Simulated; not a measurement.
**CH8BOPSi: single point from an input written key by key**

The task is a single point from an input written key by key, for CH8BOPSi.

Program: an electronic-structure code, driven from Python. Level of theory: B3LYP/cc-pVDZ. These are calculated values, not measurements.

## Step 1: Starting point

Bond lengths: B1–C2 1.545 Å, C2–Si3 1.838 Å, Si3–O4 1.787 Å, O4–P5 1.717 Å, B1–H6 1.257 Å, B1–H7 1.161 Å, C2–H8 1.076 Å, C2–H9 1.086 Å, Si3–H10 1.469 Å, Si3–H11 1.497 Å, P5–H12 1.450 Å, P5–H13 1.480 Å. Angles (14 of 19 angles, heavy atoms first): B1–C2–Si3 108.2°, C2–Si3–O4 112.6°, Si3–O4–P5 109.0°, B1–C2–H8 111.1°, B1–C2–H9 109.8°, Si3–C2–H8 108.1°, Si3–C2–H9 108.7°, C2–B1–H6 119.0°, C2–B1–H7 124.2°, C2–Si3–H10 111.3°, C2–Si3–H11 109.8°, O4–Si3–H10 108.9°, O4–Si3–H11 107.4°, O4–P5–H12 95.2°.

No structure file is read: the coordinates are typed or built in the script.

## Step 2: The script

Contents of run_deck.py:

```python
# -*- coding: utf-8 -*-
import dft as az
import numpy as np

deck = {
    "crystal": {
        "periodic": [False, False, False],
        "atoms": [
            {"symbol": "B", "position_ang": [-1.9972, 0.3133, 0.6497]},
            {"symbol": "C", "position_ang": [-1.1077, -0.4093, -0.3859]},
            {"symbol": "Si", "position_ang": [0.5405, -0.6947, 0.3749]},
            {"symbol": "O", "position_ang": [1.3557, 0.8274, 0.837]},
            {"symbol": "P", "position_ang": [2.2719, 1.3995, -0.4973]},
            {"symbol": "H", "position_ang": [-2.4864, 1.434, 0.3574]},
            {"symbol": "H", "position_ang": [-2.2927, -0.1326, 1.6802]},
            {"symbol": "H", "position_ang": [-1.5224, -1.3657, -0.6532]},
            {"symbol": "H", "position_ang": [-0.9826, 0.2171, -1.2642]},
            {"symbol": "H", "position_ang": [1.4203, -1.4508, -0.5262]},
            {"symbol": "H", "position_ang": [0.3891, -1.5165, 1.6175]},
            {"symbol": "H", "position_ang": [3.1201, 0.227, -0.5878]},
            {"symbol": "H", "position_ang": [1.3117, 1.1166, -1.5873]},
        ],
    },
    "basis": {"gaussian": {"orbitals": "cc-pVDZ"}},
    "hamiltonian": {"xc": "b3lyp"},
    "output": {"forces": True},
}
session = az.Session.from_dict(deck)
summary = session.plan(threads=1).execute().report

for key in ("converged", "free_energy_ev", "reference_energy_ev", "n_frozen", "n_occupied", "n_virtual"):
    print(f"{key:22s} {summary[key]}")
symbols = ["B", "C", "Si", "O", "P", "H", "H", "H", "H", "H", "H", "H", "H"]

print("forces (eV/A)")
for symbol, f in zip(symbols, summary["forces_ev_ang"]):
    print(f"  {symbol:2s} {f[0]:9.4f} {f[1]:9.4f} {f[2]:9.4f}")
charges = summary["charge_distribution"]
print("dipole moment", round(4.803205 * float(np.linalg.norm(charges["dipole_moment_e_ang"])), 3), "D")
print("Mulliken:", [(s, round(q, 3)) for s, q in zip(symbols, charges["mulliken_charges_e"])])
```

## Step 3: Launch

Started as:

```sh
python run_deck.py
```

What it wrote:

```text
converged              True
free_energy_ev         -21058.17946413915
reference_energy_ev    -21058.17946413915
n_frozen               0
n_occupied             [28, 28]
n_virtual              [90, 90]
forces (eV/A)
  B    -0.7833    1.5971   -1.1936
  C    -0.2822    1.3695    0.2887
  Si    1.0552    0.3640    1.5842
  O    -0.8189   -1.4310   -1.1108
  P    -0.0760    0.5531    0.4856
  H     0.5119   -0.7830    0.3438
  H    -0.2113   -0.6016    1.0213
  H    -0.1989   -1.0267   -0.1517
  H    -0.0090    0.0358   -0.6463
  H     0.3241   -0.1570   -0.3386
  H    -0.0188    0.1574    0.0784
  H    -0.1830    0.1521   -0.6278
  H     0.6900   -0.2298    0.2670
dipole moment 2.523 D
Mulliken: [('B', 0.014), ('C', -0.062), ('Si', 0.478), ('O', -0.538), ('P', 0.302), ('H', -0.036), ('H', -0.026), ('H', 0.047), ('H', 0.031), ('H', -0.094), ('H', -0.073), ('H', -0.011), ('H', -0.031)]
```

Wall time 12 s (1 thread of Arm Neoverse N1, shared host); peak memory 0.31 GiB.

## Step 4: The run's own record

The report of the run holds:

```tsv
item	value
SCF cycles in all	17
orbitals	118
total energy (eV)	-21058.17946
```

## Step 5: The same input on the command line

The engine's input of that run, saved to a file, gives the whole log.

Contents of input.yaml:

```yaml
crystal:
  periodic: [false, false, false]
  atoms:
    - { symbol: B, position_ang: [-1.9972, 0.3133, 0.6497] }
    - { symbol: C, position_ang: [-1.1077, -0.4093, -0.3859] }
    - { symbol: Si, position_ang: [0.5405, -0.6947, 0.3749] }
    - { symbol: O, position_ang: [1.3557, 0.8274, 0.837] }
    - { symbol: P, position_ang: [2.2719, 1.3995, -0.4973] }
    - { symbol: H, position_ang: [-2.4864, 1.434, 0.3574] }
    - { symbol: H, position_ang: [-2.2927, -0.1326, 1.6802] }
    - { symbol: H, position_ang: [-1.5224, -1.3657, -0.6532] }
    - { symbol: H, position_ang: [-0.9826, 0.2171, -1.2642] }
    - { symbol: H, position_ang: [1.4203, -1.4508, -0.5262] }
    - { symbol: H, position_ang: [0.3891, -1.5165, 1.6175] }
    - { symbol: H, position_ang: [3.1201, 0.227, -0.5878] }
    - { symbol: H, position_ang: [1.3117, 1.1166, -1.5873] }
basis:
  gaussian: { orbitals: cc-pVDZ }
hamiltonian:
  xc: b3lyp
output:
  forces: true
```

Started as:

```sh
dft run input.yaml --threads 1 --pin off --max-ram 4096MiB --backend cpu --events-out ev --progress --plain --runs-dir out
```

What it wrote, shortened:

```text
Warning: RAYON_NUM_THREADS=1 ignored (pool sized by the plan → 1); use --threads N
[...]
Functional definition: B3LYP
[...]
1109 factors; integrals over basis functions are off by at most 1.2e-3 eV
[...]
mean field -21058.17916797 eV, -773.8738106765 hartree, gradient 2.1e-5 eV, S^2 0.000000; 0 other end points of the search recorded, 0 dependent functions left out
[...]
reference -21058.17946414 eV, -773.8738215604 hartree; 28, 28 occupied and 90, 90 virtual orbitals, 1109 factors
Total energy: -21058.17946414 eV, -773.8738215604 hartree
Atom 0 at    -1.997200     0.313300     0.649700 Å, force    -0.783259     1.597102    -1.193629 eV/Å
Atom 1 at    -1.107700    -0.409300    -0.385900 Å, force    -0.282162     1.369536     0.288662 eV/Å
Atom 2 at     0.540500    -0.694700     0.374900 Å, force     1.055233     0.364017     1.584170 eV/Å
Atom 3 at     1.355700     0.827400     0.837000 Å, force    -0.818892    -1.430951    -1.110838 eV/Å
Atom 4 at     2.271900     1.399500    -0.497300 Å, force    -0.075968     0.553126     0.485625 eV/Å
Atom 5 at    -2.486400     1.434000     0.357400 Å, force     0.511919    -0.783027     0.343761 eV/Å
Atom 6 at    -2.292700    -0.132600     1.680200 Å, force    -0.211315    -0.601584     1.021252 eV/Å
Atom 7 at    -1.522400    -1.365700    -0.653200 Å, force    -0.198910    -1.026714    -0.151657 eV/Å
Atom 8 at    -0.982600     0.217100    -1.264200 Å, force    -0.008965     0.035763    -0.646331 eV/Å
Atom 9 at     1.420300    -1.450800    -0.526200 Å, force     0.324123    -0.157041    -0.338597 eV/Å
Atom 10 at     0.389100    -1.516500     1.617500 Å, force    -0.018799     0.157448     0.078379 eV/Å
Atom 11 at     3.120100     0.227000    -0.587800 Å, force    -0.183043     0.152109    -0.627848 eV/Å
Atom 12 at     1.311700     1.116600    -1.587300 Å, force     0.690039    -0.229785     0.267050 eV/Å
Dipole moment:    -0.064105    -0.330821    -0.403019 e Å
```

Wall time 11 s (1 thread of Arm Neoverse N1, shared host); peak memory 0.25 GiB.

Script and command line differ by 0.000 meV in the energy.

## Step 6: Summary of results

```
     quantity           value
 total energy  -21058.1795 eV
largest force      2.142 eV/Å
dipole moment          2.52 D
```

What this shows: Forces reach 2.14 eV/Å, so the atoms aren't at rest. Notes:
- The geometry is a force-field or estimated start, not a minimum of this method, and the basis set is short of its limit.
- b3lyp holds the VWN-RPA fit, as in Gaussian; the form of ORCA and Turbomole is b3lyp5.
